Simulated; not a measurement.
# HfH2: the cost of one run

Computed with an electronic-structure code (DFT PBE, scalar-relativistic, plane waves, PAW, unless a step's input says otherwise).

The COD entry's cell or inner coordinates are ideal or old and differ from later refinements, so a difference from it is no clean test against experiment.

## 1. The structure to begin with

Symmetry: I4/mmm, No. 139, tetragonal system. Conventional cell: a = 3.520 Å, b = 3.520 Å, c = 4.449 Å, α = 90.00°, β = 90.00°, γ = 90.00°. Zr (site symmetry 4/mmm) has 8 H at 2.08 Å as nearest neighbours. H (site symmetry -4m2) is surrounded by 4 Zr at 2.08 Å.

As a file:

```xyz
3
Lattice="-1.7600 1.7600 2.2245 1.7600 -1.7600 2.2245 1.7600 1.7600 -2.2245" Properties=species:S:1:pos:R:3 pbc="T T T"
Zr    0.0000    0.0000    0.0000
H     0.0000    1.7600    1.1122
H     1.7600    0.0000    1.1122
```

The structure comes from the Crystallography Open Database.

## 2. Substitution of an element, cell strained: Zr → Hf, probe on a coarse mesh

What differs from the listed cell: Hf takes all sites of Zr, and lengths are scaled by 1.000 as a first guess of the size; strain xx, yy, zz, yz, xz, xy = -0.5, -0.5, -3.5, +0.0, +0.0, +0.0 %.

Contents of input.yaml:

```yaml
crystal:
  lattice:
    - [-1.75032, 1.75032, 2.14553025]
    - [1.75032, -1.75032, 2.14553025]
    - [1.75032, 1.75032, -2.14553025]
  atoms:
    - { symbol: Hf, position: [0.0, 0.0, 0.0] }
    - { symbol: H, position: [0.75, 0.25, 0.5] }
    - { symbol: H, position: [0.25, 0.75, 0.5] }
basis:
  ecutwfc: 420
kpoints:
  mp_grid: { grid: [8, 8, 8] }
hamiltonian:
  xc: pbe
scf:
  occupations: { method: gaussian, width: 0.1 }
output:
  forces: true
  stress: true
  eigenvalues: true
```

Q: Estimate wall time and peak memory on 1 thread of an Arm CPU, shared host.

About 1.8 s, with a peak of 0.3 GiB.
